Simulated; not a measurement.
# ThSO (PbFCl type): the equilibrium volume, part 3 of 3

Aim: the volume at which the pressure of ThSO (PbFCl type) vanishes.

DFT PBE, scalar-relativistic, plane waves, PAW. The steps go on from the part before.

**7. Next volume: 17.945 Å³/atom, shape and atoms relaxed**

Input file input.yaml:

```yaml
crystal:
  lattice:
    - [3.9815774045, 0.0, 0.0]
    - [0.0, 3.9815774045, 0.0]
    - [0.0, 0.0, 6.7917130084]
  atoms:
    - { symbol: Th, position: [0.5, 0.0, 0.1999249606] }
    - { symbol: Th, position: [0.0, 0.5, 0.8000750394] }
    - { symbol: O, position: [0.0, 0.0, 0.0] }
    - { symbol: O, position: [0.5, 0.5, 0.0] }
    - { symbol: S, position: [0.5, 0.0, 0.6380127012] }
    - { symbol: S, position: [0.0, 0.5, 0.3619872988] }
basis:
  ecutwfc: 420
  ecutrho_ratio: 4
kpoints:
  mp_grid: { grid: [6, 6, 4] }
hamiltonian:
  xc: pbe
scf:
  occupations: { method: gaussian, width: 0.05 }
output:
  forces: true
  stress: true
  eigenvalues: true
relax:
  f_tol: 0.01
  max_steps: 40
  cell: { stress_tol: 0.1, fix: [volume] }
```

Launch:

```bash
dft run input.yaml --threads 8 --pin off --max-ram 12288MiB --backend cpu --events-out ev --progress --plain --runs-dir out
```

What it wrote:

```text
Warning: RAYON_NUM_THREADS=8 ignored (pool sized by the plan → 8); use --threads N
Engine: dft, aarch64-unknown-linux-gnu
Pseudopotentials: kind: paw
Pseudopotential: Th, paw, valence charge 12, recommended cutoff 420 eV (normal), Th.paw
Pseudopotential: O, paw, valence charge 6, recommended cutoff 420 eV (normal), O.paw
Pseudopotential: S, paw, valence charge 6, recommended cutoff 420 eV (normal), S.paw
Functional definition: PBE
  parameter kappa = 0.804
  parameter beta = 0.06672455060314922
  exchange = pbe_x(kappa = kappa, mu = beta*pi^2/3)
  correlation = pbe_c(beta = beta)
Crystal: 6 atoms, lattice volume = 107.669 Å³
Basis set: ecut = 420 eV, 2103 PW (Γ), exchange–correlation on 54×54×96 points (8 copies of the dense FFT grid, shifted against one another)
Bands: 30, of which v1, the nominal top of the filled ones, is band 24 counted from 1 (23 counted from 0)
Symmetry: 16 space group operations
Space group: P4/nmm (ITA 129), of the structure as read, at distance tolerance 4.8e-5 Å
k-points: 30 of 144
Non-local potential: Th, projectors of the file, l = 0: 3, l = 1: 2, l = 2: 2, l = 3: 3
Non-local potential: O, projectors of the file, l = 0: 2, l = 1: 2, l = 2: 1
Non-local potential: S, projectors of the file, l = 0: 2, l = 1: 2, l = 2: 2
PAW form: soft (Blöchl's): semilocal exchange-correlation on the pseudo side does not see the compensation charge
PAW one-centre angular grid: Th, 590 points (default); XC on 64 Gauss nodes
PAW one-centre angular grid: O, 110 points (default); XC on 64 Gauss nodes
PAW one-centre angular grid: S, 110 points (default); XC on 64 Gauss nodes
Initial density: superposition of atomic densities (neutral atoms: chi_scale 0, normalization atom), corrected by the library's trained network
Initial wavefunctions: pseudopotential atomic-orbital guess
Functional: x = pbe(κ = 0.804, μ = 0.2195149727645171), c = pbe(β = 0.06672455060314922)
SCF iter   1: F=—  HF=-29419.559713 eV  |F-HF|=—  |Δ(HF+E_count)|=         —  Δρ=4.53e-3  dr2=6.32e-3  ethr=1.77e-3  ⟨swp⟩=5.4  Hψ=4011  notcnv=0
preconditioner: auto → Resta (q_TF=auto, 2.385 Å⁻¹)  ε∞=5.1  [insulator: Δε(μ)=1.135 eV  Ē_g=11.795 eV  σ=0.050 eV  W_gap=1.00  n_scr=20 (ndim 8)  ℏωp=23.7 eV  f_vac=0.000  D(μ)=0.00/eV (n_scr^D=0)  ε∞_Penn≈5.1]
SCF iter   2: F=—  HF=-29419.566683 eV  |F-HF|=—  |Δ(HF+E_count)|=   6.97e-3  Δρ=2.52e-3  dr2=1.78e-3  ethr=1.32e-5  ⟨swp⟩=2.1  Hψ=1858  notcnv=0  defer=8
SCF iter   3: F=—  HF=-29419.570372 eV  |F-HF|=—  |Δ(HF+E_count)|=   3.69e-3  Δρ=1.09e-3  dr2=1.01e-3  ethr=3.71e-6  ⟨swp⟩=2.0  Hψ=1512  notcnv=0  defer=10
SCF iter   4: F=—  HF=-29419.570262 eV  |F-HF|=—  |Δ(HF+E_count)|=   1.10e-4  Δρ=1.32e-4  dr2=8.27e-6  ethr=2.11e-6  ⟨swp⟩=2.0  Hψ=1345  notcnv=0  defer=10
SCF iter   5: F=—  HF=-29419.570177 eV  |F-HF|=—  |Δ(HF+E_count)|=   8.52e-5  Δρ=2.31e-5  dr2=6.35e-7  ethr=1.72e-8  ⟨swp⟩=2.0  Hψ=1502  notcnv=0  defer=12
SCF iter   6: F=-29419.570177 eV  HF=-29419.570177 eV  |F-HF|=6.11e-10  |Δ(HF+E_count)|=   2.18e-7  Δρ=6.54e-6  dr2=4.02e-8  ethr=2.08e-10  ⟨swp⟩=11.4  Hψ=4567  notcnv=0
SCF 1 converged in 6 iterations: F = -29419.570177 eV  dr2 = 4.02e-8
relax step   1: F+E_penalty+E_count = -29419.57017672 eV  Δ(F+E_penalty+E_count) = +0.000e0 eV  max|allowed force component| = 3.494e-2 eV/Å  Δτ_max = 0.0000 Å  P = -0.379 GPa  Ω = 107.669 Å³  fix = [volume]  reactions: volume -0.379 GPa  (6 SCF iters, dr2 threshold 1.00e-7 eV, accepted)
Initial density: handed on by an earlier stage of this run
Initial wavefunctions: those handed on with the density
iter 1 solved again at ethr=6.68e-7 eV; its pass at ethr=3.10e-3 eV (dr2=3.21e-4 eV) is discarded
SCF iter   1: F=—  HF=-29419.570102 eV  |F-HF|=—  |Δ(HF+E_count)|=         —  Δρ=5.19e-4  dr2=3.24e-4  ethr=6.68e-7  ⟨swp⟩=2.7  Hψ=5025  notcnv=0
preconditioner: auto → Resta (q_TF=auto, 2.385 Å⁻¹)  ε∞=5.0  [insulator: Δε(μ)=1.139 eV  Ē_g=11.802 eV  σ=0.050 eV  W_gap=1.00  n_scr=20 (ndim 8)  ℏωp=23.7 eV  f_vac=0.000  D(μ)=0.00/eV (n_scr^D=0)  ε∞_Penn≈5.0]
SCF iter   2: F=—  HF=-29419.570051 eV  |F-HF|=—  |Δ(HF+E_count)|=   5.06e-5  Δρ=2.27e-4  dr2=4.25e-5  ethr=6.68e-7  ⟨swp⟩=2.0  Hψ=1251  notcnv=0
SCF iter   3: F=—  HF=-29419.569949 eV  |F-HF|=—  |Δ(HF+E_count)|=   1.02e-4  Δρ=1.20e-4  dr2=1.11e-5  ethr=8.86e-8  ⟨swp⟩=2.1  Hψ=1389  notcnv=0
SCF iter   4: F=—  HF=-29419.569948 eV  |F-HF|=—  |Δ(HF+E_count)|=   8.35e-7  Δρ=2.72e-5  dr2=6.22e-7  ethr=2.31e-8  ⟨swp⟩=2.1  Hψ=1322  notcnv=0
SCF iter   5: F=-29419.569949 eV  HF=-29419.569949 eV  |F-HF|=1.15e-9  |Δ(HF+E_count)|=   1.98e-7  Δρ=5.56e-6  dr2=4.92e-8  ethr=1.59e-10  ⟨swp⟩=5.1  Hψ=4724  notcnv=0
SCF 2 converged in 5 iterations: F = -29419.569949 eV  dr2 = 4.92e-8
relax step   2: F+E_penalty+E_count = -29419.56994858 eV  Δ(F+E_penalty+E_count) = +2.281e-4 eV  max|allowed force component| = 8.208e-2 eV/Å  Δτ_max = 0.0050 Å  P = -0.244 GPa  Ω = 107.669 Å³  energy of the carried Pulay correction = -9.877e-17 eV  fix = [volume]  (5 SCF iters, dr2 threshold 7.63e-8 eV, rejected (line search))
iter 1 solved again at ethr=2.37e-7 eV; its pass at ethr=3.10e-3 eV (dr2=1.14e-4 eV) is discarded
SCF iter   1: F=—  HF=-29419.570345 eV  |F-HF|=—  |Δ(HF+E_count)|=         —  Δρ=3.40e-4  dr2=1.13e-4  ethr=2.37e-7  ⟨swp⟩=2.8  Hψ=5046  notcnv=0
preconditioner: auto → Resta (q_TF=auto, 2.385 Å⁻¹)  ε∞=5.0  [insulator: Δε(μ)=1.134 eV  Ē_g=11.797 eV  σ=0.050 eV  W_gap=1.00  n_scr=20 (ndim 8)  ℏωp=23.7 eV  f_vac=0.000  D(μ)=0.00/eV (n_scr^D=0)  ε∞_Penn≈5.0]
SCF iter   2: F=—  HF=-29419.570327 eV  |F-HF|=—  |Δ(HF+E_count)|=   1.77e-5  Δρ=1.49e-4  dr2=1.41e-5  ethr=2.36e-7  ⟨swp⟩=2.0  Hψ=1261  notcnv=0
SCF iter   3: F=—  HF=-29419.570231 eV  |F-HF|=—  |Δ(HF+E_count)|=   9.60e-5  Δρ=7.60e-5  dr2=3.54e-6  ethr=2.95e-8  ⟨swp⟩=2.1  Hψ=1358  notcnv=0
SCF iter   4: F=—  HF=-29419.570231 eV  |F-HF|=—  |Δ(HF+E_count)|=   4.85e-8  Δρ=1.55e-5  dr2=1.78e-7  ethr=7.38e-9  ⟨swp⟩=2.1  Hψ=1364  notcnv=0
SCF iter   5: F=—  HF=-29419.570231 eV  |F-HF|=—  |Δ(HF+E_count)|=   7.54e-8  Δρ=3.10e-6  dr2=1.49e-8  ethr=3.71e-10  ⟨swp⟩=2.7  Hψ=1633  notcnv=0
SCF iter   6: F=—  HF=-29419.570231 eV  |F-HF|=—  |Δ(HF+E_count)|=   6.01e-9  Δρ=7.58e-7  dr2=8.55e-10  ethr=3.11e-11  ⟨swp⟩=2.3  Hψ=1442  notcnv=0
SCF iter   7: F=-29419.570231 eV  HF=-29419.570231 eV  |F-HF|=7.28e-12  |Δ(HF+E_count)|=  3.78e-10  Δρ=1.35e-7  dr2=1.78e-11  ethr=1.00e-12  ⟨swp⟩=6.0  Hψ=3585  notcnv=0
SCF 3 converged in 7 iterations: F = -29419.570231 eV  dr2 = 1.78e-11
relax step   3: F+E_penalty+E_count = -29419.57023113 eV  Δ(F+E_penalty+E_count) = -5.441e-5 eV  max|allowed force component| = 5.819e-3 eV/Å  Δτ_max = 0.0016 Å  P = -0.332 GPa  Ω = 107.669 Å³  energy of the carried Pulay correction = +4.938e-17 eV  fix = [volume]  reactions: volume -0.332 GPa  (7 SCF iters, accepted)
Initial wavefunctions: pseudopotential atomic-orbital guess (no wavefunctions were taken with the density)
iter 1 solved again at ethr=1.36e-8 eV; its pass at ethr=3.10e-3 eV (dr2=6.51e-6 eV) is discarded
SCF iter   1: F=—  HF=-29419.570332 eV  |F-HF|=—  |Δ(HF+E_count)|=         —  Δρ=1.65e-6  dr2=4.52e-10  ethr=1.36e-8  ⟨swp⟩=5.3  Hψ=7459  notcnv=0
SCF iter   2: F=—  HF=-29419.570234 eV  |F-HF|=—  |Δ(HF+E_count)|=   9.84e-5  Δρ=1.08e-6  dr2=2.04e-10  ethr=1.00e-12  ⟨swp⟩=5.2  Hψ=5440  notcnv=0
SCF iter   3: F=-29419.570234 eV  HF=-29419.570234 eV  |F-HF|=3.82e-10  |Δ(HF+E_count)|=   1.14e-9  Δρ=5.41e-7  dr2=4.80e-11  ethr=1.00e-12  ⟨swp⟩=3.0  Hψ=2894  notcnv=0
SCF 4 converged in 3 iterations: F = -29419.570234 eV  dr2 = 4.80e-11
relax step   4: F+E_penalty+E_count = -29419.57023403 eV  Δ(F+E_penalty+E_count) = -2.893e-6 eV  max|allowed force component| = 5.820e-3 eV/Å  Δτ_max = 0.0000 Å  P = -0.332 GPa  Ω = 107.669 Å³  fix = [volume]  reactions: volume -0.332 GPa  stress off target by 8.04e-4 GPa on what of the cell is left free  SCF on the basis re-selected at this cell (its energy is not comparable with the rows above)  (3 SCF iters)
basis re-selected at this cell: Δ(F+E_penalty+E_count) = -2.893e-6 eV, ΔP = +0.000 GPa vs the last step (what re-selecting the basis moved, of the pressure what is left beyond the Pulay correction that the steps carried, after the strain that the cell walked since its last selection, with what the two solves' SCF thresholds leave and, on support functions, any second-order correction that the steps lacked; it is no measure of the basis error at this ecutwfc). This SCF's stress stands 8.04e-4 GPa from its target on what of the cell is left free (relax.cell.stress_tol is 1.00e-1 GPa) and its largest allowed force component is 5.82e-3 eV/Å (relax.f_tol is 1.00e-2 eV/Å): within both
SCF converged after 3 iterations
Free energy (F): -29419.570234 eV
Harris-Foulkes:  -29419.570234 eV  (|F-HF|=3.82e-10)
Internal energy: -29419.570234 eV  (E = F + TS)
E sigma→0 (E₀):  -29419.570234 eV
Fermi energy:    12.648205 eV
--- Per-component energies (eV) ---
  E_band       = 45.178401
  E_kinetic    = 1021.316508
  E_local      = -1752.419643  (includes V_loc(G=0)·N_el)
  E_nonlocal   = 468.259187
  E_hartree    = 602.989084
  E_xc         = -1124.184543
  E_vxc        = -724.111828  (∫ρ·V_xc dr)
  E_paw        = -25613.338461  (= ΣΔE_a)
  E_vpaw       = -173.848811  (= ΣTr[D̂ρ^β])
  E_aug_tail   = 0.004878  (compensation charges beyond the density's cutoff)
  E_ewald      = -3022.197244
  E_smearing   = -0.000000  (= −TS)
  E_closure    = -0.000000  (closes the sum)
  Σ components = -29419.570234   (vs F -29419.570234, Δ=0.00e0)
--- Forces (eV/Å), atoms counted from 1 ---
  atom   1  Th    -0.00000000     0.00000000    -0.00058186
  atom   2  Th     0.00000000     0.00000000     0.00058186
  atom   3  O      0.00000000     0.00000000    -0.00000000
  atom   4  O     -0.00000000     0.00000000     0.00000000
  atom   5  S      0.00000000     0.00000000    -0.00582010
  atom   6  S     -0.00000000     0.00000000     0.00582010
  max |Σ_I F_I| component: 0.00e0 eV/Å
--- Stress (GPa, compression-positive) ---
       -0.332728       0.000000      -0.000000
        0.000000      -0.332728      -0.000000
       -0.000000      -0.000000      -0.331521
  P = ⅓ Tr σ = -0.3323 GPa (-3.323 kbar)
--- Band table (eV; the first three rows and the last of 30) ---
  k-point 0: bands = ["-26.4265", "-26.3447", "-7.6738", "-5.7086", "-4.4819", "-4.4819", "-4.1552", "-4.0854", "-4.0854", "-2.9516", "0.7571", "0.9481", "7.3839", "7.4357", "7.5532", "7.5532", "8.9997", "8.9997", "9.1972", "10.2549", "10.2549", "12.0597", "12.0803", "12.0803", "13.2146", "14.5297", "15.0949", "15.2903", "15.2903", "15.5548"]
  k-point 1: bands = ["-26.4253", "-26.3460", "-7.6618", "-5.7086", "-4.4730", "-4.4730", "-4.3287", "-4.0957", "-4.0957", "-2.7044", "0.5815", "1.0571", "7.1380", "7.4269", "7.5995", "7.5995", "8.8585", "8.8585", "9.5807", "10.5055", "10.5055", "11.5547", "11.8737", "11.8737", "13.4103", "14.3487", "15.1185", "15.3623", "15.3623", "15.4325"]
  k-point 2: bands = ["-26.4240", "-26.3473", "-7.6496", "-5.7085", "-4.4649", "-4.4636", "-4.4636", "-4.1064", "-4.1064", "-2.4861", "0.4384", "1.1263", "6.9281", "7.4178", "7.6522", "7.6522", "8.7302", "8.7302", "10.1704", "10.8311", "10.8311", "10.8512", "11.5726", "11.5726", "13.8363", "13.9352", "15.1547", "15.3513", "15.3987", "15.4583"]
  k-point 29: bands = ["-26.3302", "-26.3302", "-7.6906", "-7.6906", "-4.6659", "-4.6659", "-4.5238", "-4.5238", "-2.3356", "-2.3356", "0.8548", "0.8548", "6.9650", "6.9650", "8.5204", "8.5204", "9.2082", "9.2082", "9.4051", "9.4051", "11.0203", "11.0203", "11.1284", "11.1284", "15.1384", "15.1384", "15.2246", "15.2246", "15.3444", "15.3444"]
--- Relaxed structure (3 steps of the walk, 2 accepted, 1 SCFs on fresh bases) ---
  F+E_penalty+E_count = -29419.57023403 eV   max|allowed force component| = 5.820e-3 eV/Å   (the final SCF, on the basis selected at the relaxed cell)
  cell:  # Å, volume = 107.6687 Å³
    - [3.9811029245744276, 0.0, 0.0]
    - [0.0, 3.9811029245744276, 0.0]
    - [0.0, 0.0, 6.7933320187995445]
  atoms:
    - { symbol: Th, position: [0.49999999999999994, -9.349055410543661e-39, 0.19969218627439017] }
    - { symbol: Th, position: [-1.5745777533547217e-38, 0.49999999999999994, 0.8003078137256099] }
    - { symbol: O, position: [1.4958488656869855e-37, -5.068172143610511e-38, 1.0642402696193424e-20] }
    - { symbol: O, position: [0.49999999999999994, 0.49999999999999994, 1.0642402696193311e-20] }
    - { symbol: S, position: [0.49999999999999994, 2.0174277464857367e-38, 0.6381993667829432] }
    - { symbol: S, position: [-3.936444383386804e-38, 0.49999999999999994, 0.3618006332170568] }
```

Wall time 3.7 s (8 threads of Arm Neoverse V2, shared host); peak memory 0.58 GiB.

Step by step:

```tsv
step	energy from step 1 (meV/atom)	largest force component (eV/Å)	pressure (GPa)	volume (Å³/atom)
1	0.0	0.035	-0.38	17.945
2	0.0	0.082	-0.24	17.945
3	0.0	0.006	-0.33	17.945
4	0.0	0.006	-0.33	17.945
```

Step 1 is the start. Step 2 was tried and not accepted. Step 4 repeats the geometry before it on a plane-wave basis chosen anew for the final cell, which leaves the energy as it was.

Result: volume 17.945 Å³/atom, pressure -0.33 GPa, mesh gap 1.13 eV.

**8. Next volume: 17.900 Å³/atom, shape and atoms relaxed**

Input file input.yaml:

```yaml
crystal:
  lattice:
    - [3.977806146, 0.0, 0.0]
    - [0.0, 3.977806146, 0.0]
    - [0.0, 0.0, 6.787706414]
  atoms:
    - { symbol: Th, position: [0.5, 0.0, 0.1996921863] }
    - { symbol: Th, position: [0.0, 0.5, 0.8003078137] }
    - { symbol: O, position: [0.0, 0.0, 0.0] }
    - { symbol: O, position: [0.5, 0.5, 0.0] }
    - { symbol: S, position: [0.5, 0.0, 0.6381993668] }
    - { symbol: S, position: [0.0, 0.5, 0.3618006332] }
basis:
  ecutwfc: 420
  ecutrho_ratio: 4
kpoints:
  mp_grid: { grid: [6, 6, 4] }
hamiltonian:
  xc: pbe
scf:
  occupations: { method: gaussian, width: 0.05 }
output:
  forces: true
  stress: true
  eigenvalues: true
relax:
  f_tol: 0.01
  max_steps: 40
  cell: { stress_tol: 0.1, fix: [volume] }
```

Launch:

```bash
dft run input.yaml --threads 8 --pin off --max-ram 12288MiB --backend cpu --events-out ev --progress --plain --runs-dir out
```

What it wrote, shortened:

```text
Warning: RAYON_NUM_THREADS=8 ignored (pool sized by the plan → 8); use --threads N
[...]
[... 5 set-up lines as earlier in the session ...]
[...]
Crystal: 6 atoms, lattice volume = 107.401 Å³
[...]
  atoms:
    - { symbol: Th, position: [0.49999999999999994, 4.176194859519056e-53, 0.1998361465902518] }
    - { symbol: Th, position: [4.176194859519056e-53, 0.49999999999999994, 0.800163853409748] }
    - { symbol: O, position: [0.0, 0.0, -1.1349518243245786e-34] }
    - { symbol: O, position: [0.49999999999999994, 0.49999999999999994, -1.1349518243245786e-34] }
    - { symbol: S, position: [0.49999999999999994, 4.176194859519056e-53, 0.6380235655067293] }
    - { symbol: S, position: [4.176194859519056e-53, 0.49999999999999994, 0.36197643449327044] }
```

It took 3.6 s on 8 threads of Arm Neoverse V2, shared host; peak memory 0.57 GiB.

How the relaxation went:

```tsv
step	energy from step 1 (meV/atom)	largest force component (eV/Å)	pressure (GPa)	volume (Å³/atom)
1	0.0	0.022	0.03	17.900
2	0.0	0.046	-0.06	17.900
3	0.0	0.001	0.00	17.900
4	0.0	0.001	0.00	17.900
```

Step 1 is the start. Step 2 was tried and not accepted. Step 4 repeats the geometry before it on a plane-wave basis chosen anew for the final cell, which leaves the energy as it was. The run keeps the 16 symmetry operations that it found, so it can't reach a distortion that breaks them.

Result: volume 17.900 Å³/atom, pressure 0.00 GPa, mesh gap 1.13 eV.

**9. The way to zero pressure**

```tsv
step	level	mesh	relaxed	volume (Å³/atom)	pressure (GPa)
2	PBE	6×6×4	nothing	19.260	-9.40
3	PBE	6×6×4	shape, atoms	19.260	-7.96
4	PBE	6×6×4	shape, atoms	18.297	-2.79
5	PBE	6×6×4	shape, atoms	17.873	0.20
6	PBE	6×6×4	shape, atoms	17.873	0.20
7	PBE	6×6×4	shape, atoms	17.945	-0.33
8	PBE	6×6×4	shape, atoms	17.900	0.00
```

How the cell compares, before and after:

| cell as typed | before | after | change |
| --- | --- | --- | --- |
| a (Å) | 4.032 | 3.978 | -1.3 % |
| b (Å) | 4.032 | 3.978 | -1.3 % |
| c (Å) | 7.108 | 6.787 | -4.5 % |
| volume (Å³/atom) | 19.260 | 17.900 | -7.1 % |
| shortest distance (Å) | 2.491 | 2.407 | -3.3 % |
| space group | P4/nmm | P4/nmm | same |

**10. Results**

This closing draws on all 3 parts. Changes of volume or cell count from the first structure of part 1.

| quantity | value |
| --- | --- |
| volume | 17.900 Å³/atom |
| pressure | 0.00 GPa |
| conventional cell | a = 3.978 Å, b = 3.978 Å, c = 6.787 Å, α = 90.00°, β = 90.00°, γ = 90.00° |
| gap on the mesh | 1.13 eV |

What this shows: Over the 7 runs shown the cell moved from 19.26 to 17.90 Å³/atom, a change of -7.1 %, where the pressure is zero within 0.01 GPa. Relaxing shape and atoms at fixed volume gained 30 meV/atom in step 3. Spin–orbit coupling is left out, though the cell holds Th; in elements this heavy it can shift levels and gaps by tenths of an eV.

The gaps are Kohn-Sham values of a semilocal functional, not quasiparticle or optical gaps. Such gaps usually fall short of the measured ones.
